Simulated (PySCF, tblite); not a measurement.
# C5H9BO2S: geometry, infrared bands and NMR shifts

Aim: predict the infrared bands and NMR shifts of C5H9BO2S (`O=CCCB1OCCS1`).

Computed with tblite 0.8.0 and PySCF 2.14.0, with density-fitted response routines of our own, on a single molecule in the gas phase. Atoms are numbered from 0 throughout.

## 1. Starting geometry

18 atoms, charge 0, multiplicity 1; geometry from: force field or distance geometry start.

Bonds of the start (Å): O0–C1 1.22, C1–C2 1.50, C2–C3 1.53, C3–B4 1.60, B4–O5 1.47, O5–C6 1.39, C6–C7 1.49, C7–S8 1.82, S8–B4 1.92, C1–H9 1.11, C2–H10 1.13, C2–H11 1.08, C3–H12 1.11, C3–H13 1.10, C6–H14 1.11, C6–H15 1.13, C7–H16 1.13, C7–H17 1.09.

## 2. Geometry optimisation with GFN2-xTB

What the job is given:

```
{"job": {"kind": "relax", "xc": "GFN2-xTB", "basis": "xTB"}, "charge": 0, "multiplicity": 1}
O     -2.090600     1.709300     0.349600
C     -2.408200     0.546800     0.509300
C     -1.927100    -0.560500    -0.377700
C     -1.084700     0.156000    -1.431700
B      0.146500     0.902300    -0.734800
O      0.747700     0.582400     0.568800
C      1.684500    -0.411600     0.333300
C      2.745400     0.059200    -0.597700
S      1.775400     1.106100    -1.731700
H     -3.051600     0.217900     1.357500
H     -2.857700    -1.009600    -0.843000
H     -1.409200    -1.350200     0.155200
H     -0.671600    -0.645800    -2.084800
H     -1.671200     0.889400    -2.001200
H      1.202000    -1.367100     0.042900
H      2.174500    -0.633500     1.331700
H      3.112600    -0.784800    -1.247000
H      3.574600     0.600000    -0.139900
```

Run with:

```bash
$ OMP_NUM_THREADS=1 python probes_run.py task.json out
```

The driver reads the jobs from task.json and runs them one after another.

The log of the run:

```text
step      E/eV     max force
  0    -758.71827    3.027
  1    -759.08491    1.939
  2    -759.21880    1.635
  3    -759.33179    1.194
  4    -759.41245    0.692
  5    -759.44209    0.478
  6    -759.48745    0.613
  7    -759.53843    0.685
  8    -759.59697    0.659
  9    -759.64748    0.564
 10    -759.69586    0.623
 11    -759.74948    0.692
 12    -759.81380    0.697
 13    -759.89261    0.805
 14    -759.96971    0.623
 15    -760.03267    0.488
 16    -760.07956    0.424
 17    -760.11383    0.402
 18    -760.14250    0.443
 19    -760.15565    0.568
 20    -760.19616    0.436
 21    -760.23459    0.363
 22    -760.28212    0.429
 23    -760.31143    0.358
 24    -760.33188    0.312
 25    -760.35662    0.299
 26    -760.37603    0.385
 27    -760.39124    0.323
 28    -760.40230    0.221
 29    -760.41182    0.278
 30    -760.42058    0.278
 31    -760.42768    0.206
 32    -760.43224    0.161
 33    -760.43595    0.148
 34    -760.44007    0.203
 35    -760.44392    0.173
 36    -760.44708    0.113
 37    -760.44921    0.100
 38    -760.45081    0.081
 39    -760.45213    0.090
 40    -760.45313    0.068
 41    -760.45379    0.057
 42    -760.45422    0.045
 43    -760.45458    0.039
 44    -760.45491    0.050
 45    -760.45524    0.051
 46    -760.45556    0.046
 47    -760.45591    0.047
 48    -760.45633    0.058
 49    -760.45685    0.071
 50    -760.45744    0.069
 51    -760.45805    0.055
 52    -760.45868    0.063
 53    -760.45940    0.085
 54    -760.46035    0.082
 55    -760.46156    0.111
 56    -760.46292    0.126
 57    -760.46427    0.109
 58    -760.46540    0.081
 59    -760.46627    0.083
 60    -760.46704    0.086
 61    -760.46796    0.093
 62    -760.46908    0.180
 63    -760.47056    0.132
 64    -760.47218    0.089
 65    -760.47303    0.081
 66    -760.47355    0.119
 67    -760.47427    0.106
 68    -760.47491    0.079
 69    -760.47568    0.063
 70    -760.47595    0.063
 71    -760.47649    0.076
 72    -760.47713    0.059
 73    -760.47795    0.059
 74    -760.47893    0.078
 75    -760.48015    0.087
 76    -760.48146    0.297
 77    -760.47217    1.000
 78    -760.48375    0.152
 79    -760.48492    0.112
 80    -760.48759    0.265
 81    -760.48861    0.081
 82    -760.48990    0.067
 83    -760.49206    0.172
 84    -760.49316    0.090
 85    -760.49385    0.085
 86    -760.49499    0.078
 87    -760.49609    0.059
 88    -760.49683    0.134
 89    -760.49730    0.075
 90    -760.49767    0.071
 91    -760.49805    0.050
 92    -760.49836    0.039
 93    -760.49864    0.036
 94    -760.49891    0.037
 95    -760.49926    0.046
 96    -760.49967    0.048
 97    -760.50009    0.046
 98    -760.50050    0.047
 99    -760.50096    0.060
100    -760.50155    0.065
101    -760.50224    0.065
102    -760.50286    0.056
103    -760.50335    0.084
104    -760.50378    0.098
105    -760.50417    0.099
106    -760.50446    0.083
107    -760.50468    0.066
108    -760.50493    0.048
109    -760.50525    0.050
110    -760.50560    0.046
111    -760.50587    0.044
112    -760.50605    0.044
113    -760.50620    0.036
114    -760.50632    0.031
115    -760.50643    0.017
116    -760.50648    0.015
117    -760.50652    0.013
118    -760.50655    0.014
119    -760.50660    0.016
120    -760.50665    0.016
121    -760.50670    0.018
122    -760.50675    0.019
123    -760.50681    0.019
124    -760.50691    0.022
125    -760.50707    0.032
126    -760.50734    0.041
127    -760.50773    0.052
128    -760.50820    0.061
129    -760.50868    0.054
130    -760.50891    0.170
131    -760.50928    0.102
132    -760.50967    0.040
133    -760.50998    0.035
134    -760.51025    0.048
135    -760.51041    0.031
136    -760.51055    0.028
137    -760.51068    0.023
138    -760.51075    0.018
139    -760.51081    0.015
140    -760.51085    0.014
141    -760.51089    0.017
142    -760.51093    0.015
143    -760.51099    0.020
144    -760.51109    0.027
145    -760.51122    0.028
146    -760.51137    0.036
147    -760.51151    0.028
148    -760.51165    0.107
149    -760.51181    0.071
150    -760.51212    0.047
151    -760.51237    0.041
152    -760.51280    0.047
153    -760.51326    0.049
154    -760.51360    0.043
155    -760.51378    0.034
156    -760.51391    0.029
157    -760.51400    0.018
158    -760.51405    0.014
159    -760.51408    0.011
160    -760.51410    0.008
```

The steps of the relaxation: (not every step is listed)

```tsv
step	energy from step 0 (eV)	largest force (eV/Å)
0	0.0000	3.0266
1	-0.3666	1.9390
2	-0.5005	1.6349
3	-0.6135	1.1936
4	-0.6942	0.6922
5	-0.7238	0.4784
6	-0.7692	0.6133
7	-0.8202	0.6853
8	-0.8787	0.6587
22	-1.5639	0.4286
36	-1.7288	0.1126
50	-1.7392	0.0687
64	-1.7539	0.0889
78	-1.7655	0.1521
92	-1.7801	0.0389
106	-1.7862	0.0834
120	-1.7884	0.0155
134	-1.7920	0.0479
148	-1.7934	0.1066
155	-1.7955	0.0341
156	-1.7956	0.0291
157	-1.7957	0.0185
158	-1.7958	0.0139
159	-1.7958	0.0112
160	-1.7958	0.0081
```

Close pairs (by a distance rule), those that changed most:

```tsv
bond	before (Å)	after (Å)	change (Å)
B4–O5	1.471	1.344	-0.127
B4–S8	1.921	1.813	-0.107
C6–C7	1.488	1.531	+0.044
C2–H10	1.133	1.092	-0.041
C6–H15	1.134	1.097	-0.037
C7–H16	1.126	1.090	-0.036
O5–C6	1.386	1.410	+0.024
C3–H12	1.114	1.091	-0.023
```

The next job starts from the end point, and lists it.

## 3. Vibrational analysis with GFN2-xTB

What the job is given:

```
{"job": {"kind": "ir", "xc": "GFN2-xTB", "basis": "xTB"}, "charge": 0, "multiplicity": 1}
O     -1.087339     1.274536     0.793394
C     -2.083904     0.628956     0.621996
C     -2.306598    -0.295717    -0.532543
C     -1.245907    -0.074089    -1.615292
B      0.210175     0.035224    -0.980559
O      0.667201    -0.858160    -0.086706
C      1.940461    -0.590333     0.456465
C      2.723917     0.343215    -0.470983
S      1.484199     1.216143    -1.500320
H     -2.916391     0.664118     1.351449
H     -3.322689    -0.174036    -0.914063
H     -2.226048    -1.309715    -0.128941
H     -1.289832    -0.899041    -2.327950
H     -1.486577     0.835350    -2.167577
H      2.458391    -1.544162     0.594744
H      1.788737    -0.119711     1.435781
H      3.378448    -0.205004    -1.149333
H      3.304997     1.078744     0.079261
```

The log of the run:

```text
mode    cm-1     km/mol
  1      45.8      8.09
  2      83.0      6.51
  3      88.8      3.61
  4     106.9      4.03
  5     161.2      7.65
  6     188.3      4.80
  7     243.6      6.62
  8     275.2     32.05
  9     397.1     25.75
 10     468.3      2.85
 11     590.9      2.64
 12     614.9      7.88
 13     623.7      6.60
 14     728.4      1.76
 15     775.3     16.59
 16     822.9     78.43
 17     836.4      4.75
 18     925.3     50.62
 19     937.8     85.48
 20     980.5     18.22
 21     984.4     61.06
 22    1010.5     24.95
 23    1052.7     25.88
 24    1078.6     17.54
 25    1108.2     10.80
 26    1145.3      1.86
 27    1163.7     15.75
 28    1188.9      5.90
 29    1228.2     22.13
 30    1249.3    163.68
 31    1288.5     26.75
 32    1307.7     12.84
 33    1331.0     64.26
 34    1363.7     18.63
 35    1417.7     18.83
 36    1448.7      1.21
 37    1472.5      0.59
 38    1473.8      4.96
 39    1781.4    256.29
 40    2766.0    172.82
 41    2911.8     24.73
 42    2947.6      8.91
 43    2949.6     27.78
 44    2971.4     26.85
 45    2978.2     18.02
 46    2987.0     26.37
 47    3005.5     23.06
 48    3023.3      8.02
```

The strongest bands and the atoms that carry them (share of the mass-weighted mode):

```tsv
cm⁻¹	km/mol	atoms
823	78.4	C3 23 %, H12 20 %, H13 15 %, B4 11 %
925	50.6	C2 28 %, C1 22 %, C3 12 %
938	85.5	B4 18 %, O5 12 %
984	61.1	B4 19 %, C1 13 %, C2 12 %, H9 10 %
1249	163.7	B4 39 %, H15 19 %, H16 13 %, O5 13 %
1331	64.3	H15 43 %, H14 19 %, B4 12 %, O5 12 %
1781	256.3	C1 60 %, O0 39 %
2766	172.8	H9 94 %
```

## 4. Nuclear shieldings: PBE0/pcSseg-1

Settings changed since step 3:

```diff
@@ -1,2 +1,2 @@
-{"job": {"kind": "ir", "xc": "GFN2-xTB", "basis": "xTB"}, "charge": 0, "multiplicity": 1}
+{"job": {"kind": "nmr", "xc": "PBE0", "basis": "pcSseg-1"}, "charge": 0, "multiplicity": 1}
 O     -1.087339     1.274536     0.793394
```

With the program's defaults for keys left out, this is: GIAO PBE0/pcSseg-1 NMR shielding, non-relativistic, gas phase.

The log of the run:

```text
coarse grid: 15896 points
cycle   1  E = -768.6488503417  dE =  1.393e+00  |g| = 9.063e-01  |ddm| = 3.842e+00
cycle   2  E = -768.2321121958  dE =  4.167e-01  |g| = 1.731e+00  |ddm| = 2.331e+00
cycle   3  E = -768.8040403855  dE = -5.719e-01  |g| = 2.013e-01  |ddm| = 1.770e+00
cycle   4  E = -768.8110693837  dE = -7.029e-03  |g| = 9.216e-02  |ddm| = 2.122e-01
cycle   5  E = -768.8124552386  dE = -1.386e-03  |g| = 2.670e-02  |ddm| = 7.598e-02
cycle   6  E = -768.8126025326  dE = -1.473e-04  |g| = 6.145e-03  |ddm| = 2.725e-02
cycle   7  E = -768.8126099296  dE = -7.397e-06  |g| = 1.523e-03  |ddm| = 5.430e-03
final grid: 149760 points
cycle   8  E = -768.8880402660  dE = -2.493e-05  |g| = 1.580e-02  |ddm| = 3.091e-02
cycle   9  E = -768.8879532916  dE =  8.697e-05  |g| = 2.668e-02  |ddm| = 2.946e-02
cycle  10  E = -768.8880880071  dE = -1.347e-04  |g| = 3.573e-03  |ddm| = 1.960e-02
cycle  11  E = -768.8880905356  dE = -2.529e-06  |g| = 3.391e-04  |ddm| = 2.828e-03
cycle  12  E = -768.8880905510  dE = -1.537e-08  |g| = 1.879e-04  |ddm| = 3.576e-04
cycle  13  E = -768.8880905575  dE = -6.522e-09  |g| = 4.294e-05  |ddm| = 1.809e-04
cycle  14  E = -768.8880905579  dE = -4.356e-10  |g| = 1.280e-05  |ddm| = 5.732e-05
converged SCF energy = -768.8880905579

GIAO shielding tensors (ppm)
atom      isotropic    diamagn.    paramagn.     s11        s22        s33       span
  0 O     -341.688     405.607    -747.295   -934.463   -445.497    354.896   1289.359
  1 C      -22.514     247.789    -270.303   -120.709    -45.218     98.387    219.096
  2 C      139.751     256.371    -116.619    116.259    128.703    174.292     58.034
  3 C      176.442     251.970     -75.528    168.512    175.922    184.891     16.379
  4 B       53.536     190.925    -137.389     16.131     61.501     82.977     66.847
  5 O      168.347     396.671    -228.323     19.450    238.901    246.691    227.241
  6 C      112.113     242.022    -129.909     62.390    109.251    164.699    102.309
  7 C      151.213     253.302    -102.089    114.100    166.530    173.008     58.908
  8 S      533.030    1058.745    -525.714    414.464    465.508    719.118    304.653
  9 H       21.722      27.338      -5.616     19.591     20.338     25.236      5.645
 10 H       28.914      29.633      -0.720     24.562     27.496     34.683     10.120
 11 H       28.906      32.164      -3.258     25.107     28.266     33.345      8.239
 12 H       30.944      30.402       0.542     26.560     28.932     37.341     10.781
 13 H       30.673      31.168      -0.495     25.379     30.548     36.091     10.712
 14 H       27.088      28.274      -1.186     22.058     26.464     32.743     10.686
 15 H       27.325      29.948      -2.623     22.187     26.656     33.134     10.948
 16 H       28.520      29.387      -0.867     22.670     26.372     36.520     13.850
 17 H       28.674      29.711      -1.037     23.826     26.263     35.932     12.106
```

Wall time 71 s (1 thread of Arm Neoverse N1, shared host); peak memory 0.92 GiB.

The references, computed at this level on geometries of the same kind, shield at (ppm): 1H TMS 31.72, 13C TMS 186.9, 17O H2O 336.1, 11B BF3·OEt2 100.1, 33S CS2 504. Their shielding less the atom's gives the shift. The references are single molecules in the gas phase, so shifts against H2O, NH3, PH3, H3PO4 or CFCl3 are not on the usual liquid scales and can be off by tens of ppm. Atoms listed in one row are averaged.

```tsv
atoms	environment	σ (ppm)	δ (ppm)	δ scaled to CDCl3
C1	aldehyde carbonyl carbon	-22.5	209.4	202.5
C6	sp3 CH2 bonded to O	112.1	74.8	71.1
C2	sp3 CH2 α to a carbonyl	139.8	47.2	44.1
C7	sp3 CH2 bonded to S	151.2	35.7	28.5
C3	sp3 CH2 bonded to B	176.4	10.5	8.3
H9	hydrogen on an aldehyde carbonyl carbon	21.72	10.00	9.53
H14, H15	hydrogen on an sp3 CH2 bonded to O	27.21	4.51	4.36
H16, H17	hydrogen on an sp3 CH2 bonded to S	28.60	3.12	3.05
H10, H11	hydrogen on an sp3 CH2 α to a carbonyl	28.91	2.81	2.75
H12, H13	hydrogen on an sp3 CH2 bonded to B	30.81	0.91	0.96
O0	aldehyde oxygen	-341.7	677.8	–
O5	oxygen bonded to C, B, in a 5-membered ring	168.3	167.7	–
B4	boron bonded to C, O, S, in a 5-membered ring	53.5	46.5	–
S8	sulfur bonded to C, B, in a 5-membered ring	533	-29	–
```

The scaled column applies a straight-line fit of computed shieldings to shifts measured in CDCl3, with any fitted terms for Cl, Br or S neighbours (root-mean-square error 0.16 ppm for H, 1.9 ppm for C).

Charges from the same density, by scheme (e):

```tsv
atoms	Mulliken	IAO	Hirshfeld	ESP fit
O0	-0.36	-0.36	-0.19	-0.41
C1	0.24	0.27	0.15	0.39
C2	-0.29	-0.31	-0.07	0.09
C3	-0.44	-0.41	-0.15	-0.57
B4	0.62	0.23	0.15	0.54
O5	-0.49	-0.39	-0.18	-0.30
C6	0.08	-0.05	0.01	-0.20
C7	-0.36	-0.35	-0.07	0.02
S8	-0.23	0.02	-0.07	-0.35
```

Mayer bond orders: O0–C1 1.98, C1–C2 1.00, C2–C3 1.04, C3–B4 0.96, B4–O5 1.18, O5–C6 0.90, C6–C7 1.02, C7–S8 1.02, S8–B4 1.05.

Ring of atoms B4, O5, C6, C7, S8: NICS(0) -6.3, NICS(1) -3.2, NICS(1)zz -3.8 ppm (means of both faces).

The fields below are evaluated on a grid from the run's orbitals.

Frontier orbitals at PBE0/pcSseg-1, with the share of their density that lies nearest to each atom:

```tsv
orbital	energy (eV)	lies on
HOMO	-6.62	S8 70 %; O5 6 %
LUMO	-0.72	C1 45 %; O0 32 %; H9 10 %
```

ELF in a plane through or near 6 of the atoms.

Values, 10 rows by 14 columns:
```
0.00 0.00 0.00 0.00 0.00 0.00 0.00 0.00 0.00 0.00 0.00 0.00 0.00 0.00
0.00 0.00 0.00 0.00 0.00 0.00 0.00 0.00 0.01 0.01 0.00 0.00 0.00 0.00
0.00 0.00 0.00 0.00 0.01 0.32 0.09 0.03 0.59 0.32 0.02 0.00 0.00 0.00
0.00 0.00 0.86 0.99 0.16 0.20 0.33 0.59 0.64 0.59 0.03 0.12 0.00 0.00
0.00 0.01 0.86 0.99 0.58 0.04 0.40 0.59 0.53 0.88 0.86 0.99 0.32 0.00
0.00 0.00 0.05 0.24 0.90 0.51 0.79 0.32 0.09 0.36 0.67 0.93 0.14 0.00
0.00 0.00 0.01 0.04 0.67 0.87 0.20 0.04 0.18 0.51 0.10 0.01 0.00 0.00
0.00 0.00 0.00 0.03 0.96 0.99 0.05 0.01 0.13 0.27 0.79 0.20 0.00 0.00
0.00 0.00 0.00 0.00 0.09 0.21 0.00 0.00 0.00 0.03 0.17 0.01 0.00 0.00
0.00 0.00 0.00 0.00 0.00 0.00 0.00 0.00 0.00 0.00 0.00 0.00 0.00 0.00
```
The map spans 11.9 Å across and 9.0 Å up, centred on the molecule. Atoms in the plane (x, y in Å): C2 (2.3, 0.0), C3 (1.3, 1.2), C6 (-2.0, -0.7), H10 (3.3, 0.3), H15 (-1.9, -1.7), H16 (-3.3, 1.0).

log10 of the density (e/Å³) in the same plane.

Values, 10 rows by 14 columns:
```
-4.0 -4.0 -4.0 -4.0 -4.0 -4.0 -4.0 -4.0 -4.0 -4.0 -4.0 -4.0 -4.0 -4.0
-4.0 -4.0 -4.0 -4.0 -3.5 -3.0 -3.0 -3.0 -2.6 -2.7 -3.4 -4.0 -4.0 -4.0
-4.0 -4.0 -3.1 -2.7 -2.3 -1.9 -1.9 -1.8 -1.1 -1.3 -2.4 -3.5 -4.0 -4.0
-4.0 -3.1 -1.6 -0.7 -1.2 -1.2 -0.9 -0.5  0.2 -0.3 -1.5 -2.0 -3.1 -4.0
-4.0 -2.8 -1.2  0.1 -0.3 -0.9 -0.2 -0.1  0.1  0.1 -0.2 -0.7 -2.2 -3.8
-4.0 -3.0 -1.8 -0.7  0.2  0.0  0.4 -0.6 -0.8  0.3  0.0 -0.9 -2.2 -3.8
-4.0 -3.6 -2.5 -1.4 -0.1  0.1 -0.7 -1.3 -1.0 -0.4 -0.9 -1.9 -3.0 -4.0
-4.0 -4.0 -3.5 -2.2 -0.9 -0.7 -1.9 -2.3 -1.7 -1.3 -1.2 -2.1 -3.3 -4.0
-4.0 -4.0 -4.0 -3.3 -2.4 -2.3 -3.0 -3.5 -2.9 -2.4 -2.2 -2.8 -3.8 -4.0
-4.0 -4.0 -4.0 -4.0 -4.0 -4.0 -4.0 -4.0 -4.0 -3.9 -3.8 -4.0 -4.0 -4.0
```
The map spans 11.9 Å across and 9.0 Å up, centred on the molecule. Atoms in the plane (x, y in Å): C2 (2.3, 0.0), C3 (1.3, 1.2), C6 (-2.0, -0.7), H10 (3.3, 0.3), H15 (-1.9, -1.7), H16 (-3.3, 1.0).

On the surface of density 0.002 e/bohr³ the electrostatic potential runs from -1.56 V near O0 to 1.05 V near H9.

## 5. What came out

| quantity | value |
| --- | --- |
| strongest single infrared mode (GFN2-xTB) | 1781 cm⁻¹, 256 km/mol |
| zero-point energy (GFN2-xTB) | 86.5 kcal/mol |
| 13C shifts against TMS (PBE0/pcSseg-1) | 209.4, 74.8, 47.2, 35.7, 10.5 ppm |
| 1H shifts against TMS (PBE0/pcSseg-1, means over atoms taken as alike) | 10.00, 4.51, 3.12, 2.81, 0.91 ppm |
| 17O shifts against H2O (PBE0/pcSseg-1) | 677.8, 167.7 ppm |
| 11B shifts against BF3·OEt2 (PBE0/pcSseg-1) | 46.5 ppm |
| 33S shifts against CS2 (PBE0/pcSseg-1) | -29 ppm |
| surface potential, least and greatest | -1.56 V and 1.05 V |

What this shows: The optimisation took 160 steps and gained 1.796 eV; among the close pairs (by a distance rule), B4–O5 changed most, from 1.471 to 1.344 Å. All 48 modes are real, so the xTB geometry is a minimum. The strongest single mode, at 1781 cm⁻¹, moves mainly C1 and O0. GFN2-xTB is a fitted tight-binding method: band positions and strengths are rough. Its intensities can rank the bands wrongly. The most deshielded carbon is C1 (aldehyde carbonyl carbon), at 209.4 ppm: the double bond to the heteroatom, with no lone-pair donor beside it, deshields it most. The most deshielded hydrogen is H9 (hydrogen on an aldehyde carbonyl carbon), at 10.00 ppm: the C=O anisotropy and electron withdrawal place aldehyde protons far downfield. At PBE0/pcSseg-1: The largest span, 1289 ppm, is at O0, where the paramagnetic term is -747 ppm. At PBE0/pcSseg-1, counted by nearest atom on the grid, the HOMO lies on S8 70 %; O5 6 %, the LUMO on C1 45 %; O0 32 %.
